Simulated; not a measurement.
# FeSe3: a trial structure relaxed

Aim: relax FeSe3 from this start, A15 type (Pm-3n, No. 223), and see where it ends.

Program: an electronic-structure code. Level of theory: DFT PBE, scalar-relativistic, plane waves, PAW. These are calculated values, not measurements.

1 further run of the same task is left out (it didn't finish).

## (1) The starting structure

The structure is cubic, space group Pm-3n (No. 223). Conventional cell: a = 5.698 Å, b = 5.698 Å, c = 5.698 Å, α = 90.00°, β = 90.00°, γ = 90.00°. Around Fe (site symmetry m-3) lie 12 Se at 3.19 Å. Around Se (site symmetry -4m2) lie 2 Se at 2.85 Å and 4 Fe at 3.19 Å.

As a file:

```
Fe Se
1.0
     5.69818    0.00000    0.00000
     0.00000    5.69818    0.00000
     0.00000    0.00000    5.69818
Fe Se
2 6
Direct
  0.00000 0.00000 0.00000
  0.50000 0.50000 0.50000
  0.00000 0.50000 0.25000
  0.00000 0.50000 0.75000
  0.25000 0.00000 0.50000
  0.75000 0.00000 0.50000
  0.50000 0.75000 0.00000
  0.50000 0.25000 0.00000
```

## (2) A first look at the start

The input, input.yaml:

```yaml
crystal:
  lattice:
    - [5.6981835984, 0.0, 0.0]
    - [0.0, 5.6981835984, 0.0]
    - [0.0, 0.0, 5.6981835984]
  atoms:
    - { symbol: Fe, position: [0.0, 0.0, 0.0], spin: 4.0 }
    - { symbol: Fe, position: [0.5, 0.5, 0.5], spin: 4.0 }
    - { symbol: Se, position: [0.0, 0.5, 0.25] }
    - { symbol: Se, position: [0.0, 0.5, 0.75] }
    - { symbol: Se, position: [0.25, 0.0, 0.5] }
    - { symbol: Se, position: [0.75, 0.0, 0.5] }
    - { symbol: Se, position: [0.5, 0.75, 0.0] }
    - { symbol: Se, position: [0.5, 0.25, 0.0] }
basis:
  ecutwfc: 420
kpoints:
  mp_grid: { grid: [4, 4, 4] }
hamiltonian:
  xc: pbe
scf:
  occupations: { method: gaussian, width: 0.1 }
  lower_state_search: "off"
output:
  forces: true
  stress: true
  eigenvalues: true
  populations: true
magnetization:
  spin_polarized: true
```

The run is started by

```sh
> dft run input.yaml --threads 1 --pin off --max-ram 2560MiB --backend cpu --events-out ev --progress --plain --runs-dir out
```

Log:

```text
Warning: RAYON_NUM_THREADS=1 ignored (pool sized by the plan → 1); use --threads N
Engine: dft, aarch64-unknown-linux-gnu
Pseudopotentials: kind: paw
Pseudopotential: Fe, paw, valence charge 16, recommended cutoff 420 eV (normal), Fe.paw
Pseudopotential: Se, paw, valence charge 16, recommended cutoff 420 eV (normal), Se.paw
Functional definition: PBE
  parameter kappa = 0.804
  parameter beta = 0.06672455060314922
  exchange = pbe_x(kappa = kappa, mu = beta*pi^2/3)
  correlation = pbe_c(beta = beta)
Crystal: 8 atoms, lattice volume = 185.016 Å³
Basis set: ecut = 420 eV, 3695 PW (Γ), exchange–correlation on 80×80×80 points (8 copies of the dense FFT grid, shifted against one another)
Bands: 82, of which v1, the nominal top of the filled ones, is band 64 counted from 1 (63 counted from 0)
Symmetry: 48 space group operations
Space group: Pm-3n (ITA 223), of the structure as read, at distance tolerance 5.7e-5 Å
Magnetic group: BNS 223.104 (UNI 1606), of the structure as read, at distance tolerance 5.7e-5 Å
k-points: 10 of 64
Non-local potential: Fe, projectors of the file, l = 0: 3, l = 1: 2, l = 2: 3, l = 3: 1
Non-local potential: Se, projectors of the file, l = 0: 2, l = 1: 2, l = 2: 3, l = 3: 1
PAW form: soft (Blöchl's): semilocal exchange-correlation on the pseudo side does not see the compensation charge
PAW one-centre angular grid: Fe, 590 points (default); XC on 64 Gauss nodes
PAW one-centre angular grid: Se, 590 points (default); XC on 64 Gauss nodes
Initial density: superposition of atomic densities (chi_scale 0.1, normalization cell, long waves kept (reshape's long-wave potential 0.00 eV rms))
Starting moments: Σ|m| = 8 μB on 2 of 8 sites
Initial wavefunctions: pseudopotential atomic-orbital guess
Functional: x = pbe(κ = 0.804, μ = 0.2195149727645171), c = pbe(β = 0.06672455060314922)
SCF iter   1: F=—  HF=-41788.289699 eV  |F-HF|=—  |Δ(HF+E_count)|=         —  Δρ=3.06e-1 (↑4.16e-2 ↓3.06e-1)  dr2=2.63e2  dr2_m=3.29e1  M=1.143 μB ∫|m|=1.202 μB  β_m=0.30  ethr=3.10e-3  ⟨swp⟩=5.4  Hψ=5339  notcnv=0  defer=6
preconditioner: auto → Kerker (q_TF=auto, 2.566 Å⁻¹)  [metal: Δε(μ)=0.053 eV  Ē_g=9.199 eV  σ=0.100 eV  W_gap=0.28  n_scr=56 (ndim 8)  ℏωp=19.7 eV  f_vac=0.000  D(μ)=7.43/eV (n_scr^D=56)]
spin=Collinear: Kerker preconditioning applied to the charge; magnetization (m = ρ↑ − ρ↓) channel mixes plain (no charge-response kernel on spin).
SCF iter   2: F=—  HF=-41786.242932 eV  |F-HF|=—  |Δ(HF+E_count)|=    2.05e0  Δρ=1.69e-1 (↑1.69e-1 ↓1.22e-1)  dr2=1.53e2  dr2_m=1.07e0  M=7.249 μB ∫|m|=7.895 μB  β_m=0.30  ethr=3.10e-3  ⟨swp⟩=4.1  Hψ=3829  notcnv=0  defer=177
SCF iter   3: F=—  HF=-41771.095374 eV  |F-HF|=—  |Δ(HF+E_count)|=    1.51e1  Δρ=7.25e-2 (↑2.55e-2 ↓7.25e-2)  dr2=1.53e1  dr2_m=1.10e0  M=8.884 μB ∫|m|=8.954 μB  β_m=0.30  ethr=3.10e-3  ⟨swp⟩=3.6  Hψ=3769  notcnv=0  defer=133
Mixer restart at iter 3: flushing history
spin-set hold released at iteration 3 (the charge has settled, or the pull on large starting moments outlasts its swing): the magnetisation degrees of freedom join the quasi-Newton model from the next iteration; the mixer history was flushed
SCF iter   4: F=—  HF=-41772.407921 eV  |F-HF|=—  |Δ(HF+E_count)|=    1.31e0  Δρ=1.64e-1 (↑1.84e-2 ↓1.64e-1)  dr2=7.27e1  dr2_m=1.09e1  M=3.721 μB ∫|m|=3.877 μB  β_m=0.17  ethr=3.10e-3  ⟨swp⟩=3.0  Hψ=3459  notcnv=0  defer=176  recentre
SCF iter   5: F=—  HF=-41770.100068 eV  |F-HF|=—  |Δ(HF+E_count)|=    2.31e0  Δρ=4.02e-2 (↑1.40e-2 ↓4.02e-2)  dr2=4.18e0  dr2_m=3.84e-1  M=8.550 μB ∫|m|=8.581 μB  β_m=0.20  ethr=3.10e-3  ⟨swp⟩=2.8  Hψ=3322  notcnv=0  defer=170
SCF iter   6: F=—  HF=-41770.027879 eV  |F-HF|=—  |Δ(HF+E_count)|=   7.22e-2  Δρ=3.73e-2 (↑6.53e-3 ↓3.73e-2)  dr2=4.18e0  dr2_m=6.38e-1  M=6.597 μB ∫|m|=6.714 μB  β_m=0.12  ethr=3.10e-3  ⟨swp⟩=2.1  Hψ=2246  notcnv=0  defer=165
SCF iter   7: F=—  HF=-41769.931486 eV  |F-HF|=—  |Δ(HF+E_count)|=   9.64e-2  Δρ=5.09e-3 (↑3.45e-3 ↓5.09e-3)  dr2=1.06e-1  dr2_m=8.60e-3  M=7.568 μB ∫|m|=7.653 μB  β_m=0.19  ethr=3.10e-3  ⟨swp⟩=1.6  Hψ=1535  notcnv=0  defer=165
SCF iter   8: F=—  HF=-41769.944533 eV  |F-HF|=—  |Δ(HF+E_count)|=   1.30e-2  Δρ=1.24e-2 (↑2.74e-3 ↓1.24e-2)  dr2=3.93e-1  dr2_m=5.80e-2  M=7.930 μB ∫|m|=8.021 μB  β_m=0.19  ethr=8.32e-5  ⟨swp⟩=2.0  Hψ=2196  notcnv=0  defer=163
SCF iter   9: F=—  HF=-41769.943025 eV  |F-HF|=—  |Δ(HF+E_count)|=   1.51e-3  Δρ=1.23e-2 (↑2.23e-3 ↓1.23e-2)  dr2=3.95e-1  dr2_m=6.23e-2  M=7.960 μB ∫|m|=8.055 μB  β_m=0.31  ethr=8.32e-5  ⟨swp⟩=1.4  Hψ=1531  notcnv=0  defer=163
SCF iter  10: F=—  HF=-41769.929918 eV  |F-HF|=—  |Δ(HF+E_count)|=   1.31e-2  Δρ=4.24e-3 (↑8.06e-4 ↓4.24e-3)  dr2=4.76e-2  dr2_m=7.81e-3  M=7.816 μB ∫|m|=7.920 μB  β_m=0.31  ethr=8.32e-5  ⟨swp⟩=1.0  Hψ=1477  notcnv=0  defer=163
SCF iter  11: F=—  HF=-41769.928592 eV  |F-HF|=—  |Δ(HF+E_count)|=   1.33e-3  Δρ=1.51e-3 (↑3.56e-4 ↓1.51e-3)  dr2=4.83e-3  dr2_m=1.07e-3  M=7.750 μB ∫|m|=7.858 μB  β_m=0.59  ethr=3.72e-5  ⟨swp⟩=1.0  Hψ=1477  notcnv=0  defer=163
SCF iter  12: F=—  HF=-41769.929984 eV  |F-HF|=—  |Δ(HF+E_count)|=   1.39e-3  Δρ=1.09e-3 (↑1.54e-4 ↓1.09e-3)  dr2=3.31e-3  dr2_m=4.64e-4  M=7.669 μB ∫|m|=7.785 μB  β_m=0.74  ethr=3.78e-6  ⟨swp⟩=1.9  Hψ=1589  notcnv=0  defer=161
SCF iter  13: F=—  HF=-41769.929884 eV  |F-HF|=—  |Δ(HF+E_count)|=   9.91e-5  Δρ=5.07e-4 (↑7.71e-5 ↓5.07e-4)  dr2=6.60e-4  dr2_m=1.08e-4  M=7.681 μB ∫|m|=7.797 μB  β_m=0.80  ethr=2.58e-6  ⟨swp⟩=1.0  Hψ=1479  notcnv=0  defer=161
SCF iter  14: F=—  HF=-41769.929876 eV  |F-HF|=—  |Δ(HF+E_count)|=   8.96e-6  Δρ=3.22e-4 (↑4.35e-5 ↓3.22e-4)  dr2=2.24e-4  dr2_m=4.35e-5  M=7.687 μB ∫|m|=7.802 μB  β_m=0.68  ethr=5.16e-7  ⟨swp⟩=1.0  Hψ=1479  notcnv=0  defer=161
SCF iter  15: F=—  HF=-41769.929900 eV  |F-HF|=—  |Δ(HF+E_count)|=   2.48e-5  Δρ=1.22e-4 (↑1.71e-5 ↓1.22e-4)  dr2=4.02e-5  dr2_m=5.93e-6  M=7.694 μB ∫|m|=7.809 μB  β_m=0.84  ethr=1.75e-7  ⟨swp⟩=1.0  Hψ=1479  notcnv=0  defer=161
SCF iter  16: F=—  HF=-41769.929881 eV  |F-HF|=—  |Δ(HF+E_count)|=   1.90e-5  Δρ=4.66e-5 (↑1.03e-5 ↓4.66e-5)  dr2=4.89e-6  dr2_m=1.01e-6  M=7.700 μB ∫|m|=7.814 μB  β_m=0.87  ethr=3.14e-8  ⟨swp⟩=1.0  Hψ=1507  notcnv=0  defer=161
SCF iter  17: F=—  HF=-41769.929881 eV  |F-HF|=—  |Δ(HF+E_count)|=   1.59e-7  Δρ=1.60e-5 (↑5.10e-6 ↓1.60e-5)  dr2=8.47e-7  dr2_m=6.17e-8  M=7.699 μB ∫|m|=7.814 μB  β_m=0.71  ethr=3.82e-9  ⟨swp⟩=1.8  Hψ=1578  notcnv=0  defer=161
SCF iter  18: F=—  HF=-41769.929882 eV  |F-HF|=—  |Δ(HF+E_count)|=   6.17e-8  Δρ=2.77e-5 (↑5.53e-6 ↓2.77e-5)  dr2=2.07e-6  dr2_m=3.17e-7  M=7.701 μB ∫|m|=7.815 μB  β_m=0.64  ethr=6.62e-10  ⟨swp⟩=2.0  Hψ=1622  notcnv=0  defer=161  recentre
SCF iter  19: F=-41769.929881 eV  HF=-41769.929881 eV  |F-HF|=7.05e-8  |Δ(HF+E_count)|=   5.12e-8  Δρ=5.04e-6 (↑1.09e-6 ↓5.04e-6)  dr2=7.11e-8  dr2_m=8.64e-9  M=7.700 μB ∫|m|=7.814 μB  ethr=7.81e-11  ⟨swp⟩=9.1  Hψ=6995  notcnv=0
SCF 1 converged in 19 iterations: F = -41769.929881 eV  dr2 = 7.11e-8
SCF converged after 19 iterations
Magnetization: 7.6998 μB (67.8499 up, 60.1501 down)
Absolute magnetization: 7.7863 μB (∫|ρ↑−ρ↓|, with the PAW one-centre terms)
Spin contamination: 0.5643 ħ² per cell (⟨S²⟩ above its minimum at these occupations)
Per-site moments (μB) at R_I (Å): [(3.511377688615193, 1.3139698557868538), (3.51137768861519, 1.3139698557868538), (0.08827436117542983, 1.17525036717), (0.08827436117542989, 1.17525036717), (0.08827436117543036, 1.17525036717), (0.0882743611754294, 1.17525036717), (0.0882743611754303, 1.17525036717), (0.08827436117543014, 1.17525036717)]
Free energy (F): -41769.929881 eV
Harris-Foulkes:  -41769.929881 eV  (|F-HF|=7.05e-8)
Internal energy: -41769.874772 eV  (E = F + TS)
E sigma→0 (E₀):  -41769.902327 eV
Entropy (-TS):   -0.055110 eV (-6.889 meV/atom)
Fermi energy:    8.704814 eV
--- Per-component energies (eV) ---
  E_band       = -3008.138992
  E_kinetic    = 1366.476875
  E_local      = -19030.146859  (includes V_loc(G=0)·N_el)
  E_nonlocal   = -3102.159368
  E_hartree    = 8968.747374
  E_xc         = -839.720442
  E_vxc        = -864.066998  (∫ρ·V_xc dr)
  E_paw        = -14218.937296  (= ΣΔE_a)
  E_vpaw       = 684.284231  (= ΣTr[D̂ρ^β])
  E_aug_tail   = -0.001998  (compensation charges beyond the density's cutoff)
  E_ewald      = -14914.133058
  E_smearing   = -0.055110  (= −TS)
  E_closure    = 0.000000  (closes the sum)
  Σ components = -41769.929881   (vs F -41769.929881, Δ=0.00e0)
--- Forces (eV/Å), atoms counted from 1 ---
  atom   1  Fe     0.00000000    -0.00000000     0.00000000
  atom   2  Fe     0.00000000    -0.00000000     0.00000000
  atom   3  Se     0.00000000    -0.00000000    -0.00000000
  atom   4  Se     0.00000000    -0.00000000     0.00000000
  atom   5  Se    -0.00000000    -0.00000000     0.00000000
  atom   6  Se     0.00000000     0.00000000     0.00000000
  atom   7  Se     0.00000000     0.00000000    -0.00000000
  atom   8  Se    -0.00000000     0.00000000     0.00000000
  max |Σ_I F_I| component: 9.25e-18 eV/Å
--- Stress (GPa, compression-positive) ---
       -9.619455       0.000000       0.000000
        0.000000      -9.619455       0.000000
        0.000000       0.000000      -9.619455
  P = ⅓ Tr σ = -9.6195 GPa (-96.195 kbar)
--- Band table (eV; the first three rows and the last of 20) ---
  k-point 0 ↑: bands = ["-80.8289", "-80.8289", "-46.8843", "-46.8843", "-46.8843", "-46.8842", "-46.8842", "-46.8842", "-39.2822", "-39.2818", "-39.2818", "-39.2593", "-39.2593", "-39.2593", "-39.2412", "-39.2412", "-39.2412", "-39.2399", "-39.2399", "-39.2399", "-39.2348", "-39.2348", "-39.2348", "-39.2346", "-39.2346", "-39.2346", "-39.1390", "-39.1383", "-39.1383", "-39.1381", "-39.1381", "-39.1381", "-39.1378", "-39.1376", "-39.1376", "-39.1376", "-39.1369", "-39.1369", "-5.7215", "-4.2798", "-4.2798", "-2.7057", "-2.7057", "-2.7057", "3.4616", "3.4616", "3.8408", "4.3978", "4.3978", "4.3978", "5.1375", "5.1375", "5.1375", "5.4854", "5.4854", "5.5224", "5.5224", "5.5224", "5.7575", "5.7575", "7.4031", "7.4031", "7.4031", "7.6467", "7.6467", "7.6467", "8.8235", "8.8235", "8.8235", "9.1654", "9.9247", "11.6928", "11.6928", "11.6928", "13.7227", "13.7227", "13.7227", "14.7756", "14.7756", "14.7756", "15.9937", "18.1336"]
  k-point 1 ↑: bands = ["-80.8289", "-80.8289", "-46.8843", "-46.8843", "-46.8843", "-46.8842", "-46.8842", "-46.8842", "-39.2821", "-39.2819", "-39.2786", "-39.2626", "-39.2593", "-39.2593", "-39.2410", "-39.2409", "-39.2409", "-39.2401", "-39.2394", "-39.2394", "-39.2355", "-39.2355", "-39.2347", "-39.2347", "-39.2347", "-39.2346", "-39.1388", "-39.1383", "-39.1383", "-39.1382", "-39.1382", "-39.1382", "-39.1378", "-39.1377", "-39.1375", "-39.1375", "-39.1370", "-39.1370", "-5.5402", "-4.5216", "-4.1125", "-3.0436", "-2.6992", "-2.6992", "3.3261", "3.4878", "4.2054", "4.2054", "4.4772", "4.9892", "5.2050", "5.2722", "5.4431", "5.4431", "5.4778", "5.5973", "5.5973", "5.5973", "5.6727", "5.8524", "6.6895", "6.6895", "6.9282", "7.7548", "8.3443", "8.3443", "8.5296", "8.5296", "8.5632", "9.7106", "9.7631", "10.6075", "11.7206", "11.7206", "13.4883", "14.4663", "14.4663", "14.7362", "15.0249", "15.0249", "16.6662", "17.6574"]
  k-point 2 ↑: bands = ["-80.8289", "-80.8289", "-46.8842", "-46.8842", "-46.8842", "-46.8842", "-46.8842", "-46.8842", "-39.2820", "-39.2820", "-39.2706", "-39.2706", "-39.2593", "-39.2593", "-39.2407", "-39.2407", "-39.2406", "-39.2406", "-39.2376", "-39.2376", "-39.2374", "-39.2374", "-39.2347", "-39.2347", "-39.2347", "-39.2347", "-39.1385", "-39.1385", "-39.1384", "-39.1384", "-39.1382", "-39.1382", "-39.1378", "-39.1378", "-39.1374", "-39.1374", "-39.1371", "-39.1371", "-5.0624", "-5.0624", "-3.6506", "-3.6506", "-2.6925", "-2.6925", "3.3769", "3.3769", "4.0713", "4.0713", "4.9807", "4.9807", "5.3531", "5.3531", "5.4776", "5.4776", "5.6394", "5.6394", "5.8065", "5.8065", "6.3267", "6.3267", "6.4308", "6.4308", "7.1618", "7.1618", "7.9232", "7.9232", "8.0876", "8.0876", "8.9891", "8.9891", "10.3367", "10.3367", "11.7288", "11.7288", "14.1753", "14.1753", "15.2713", "15.2713", "15.5479", "15.5479", "17.1679", "17.1679"]
  k-point 9 ↓: bands = ["-76.9797", "-76.9797", "-43.1152", "-43.1152", "-43.1152", "-43.1152", "-43.1152", "-43.1152", "-39.2580", "-39.2580", "-39.2580", "-39.2580", "-39.2580", "-39.2580", "-39.2240", "-39.2240", "-39.2240", "-39.2240", "-39.2237", "-39.2237", "-39.2237", "-39.2237", "-39.2237", "-39.2237", "-39.2233", "-39.2233", "-39.1199", "-39.1199", "-39.1199", "-39.1199", "-39.1199", "-39.1199", "-39.1189", "-39.1189", "-39.1189", "-39.1189", "-39.1189", "-39.1189", "-3.8745", "-3.8745", "-3.8745", "-3.8745", "-3.8745", "-3.8745", "3.6891", "3.6891", "6.3481", "6.3481", "6.3481", "6.3481", "6.3481", "6.3481", "7.4763", "7.4763", "7.4763", "7.4763", "7.6481", "7.6481", "7.6481", "7.6481", "7.6481", "7.6481", "9.0874", "9.0874", "9.0874", "9.0874", "9.0874", "9.0874", "9.9660", "9.9660", "9.9660", "9.9660", "13.0211", "13.0211", "14.3655", "14.3655", "14.3655", "14.3655", "14.3655", "14.3655", "18.5177", "18.5177"]
--- Löwdin populations: 8 sites ---
  site symbol       q [e]    m [muB]
     0     Fe     15.0637     3.4833
     1     Fe     15.0637     3.4833
     2     Se     16.2327     0.1222
     3     Se     16.2327     0.1222
     4     Se     16.2327     0.1222
     5     Se     16.2327     0.1222
     6     Se     16.2327     0.1222
     7     Se     16.2327     0.1222
  spilling = 0.003721 (of n_electrons = 128.000000)
```

It took 47 s on 1 thread of Arm Neoverse V1, shared host; peak memory 0.6 GiB.

By site:

```csv
atom,moment in the atom's sphere (μB),Löwdin electrons
Fe1,3.51,15.06
Fe2,3.51,15.06
Se3,0.09,16.23
Se4,0.09,16.23
Se5,0.09,16.23
Se6,0.09,16.23
Se7,0.09,16.23
Se8,0.09,16.23
```

The Löwdin counts miss 0.48 of the 128 electrons, which the atomic orbitals do not span, so they are no charges.

The probe gives pressure -9.6 GPa, largest force 0.00 eV/Å, gap on this mesh none (metal). With stress or forces this large, a rough relaxation on a coarse mesh goes ahead of the careful one.

[end of part 1 of 3]
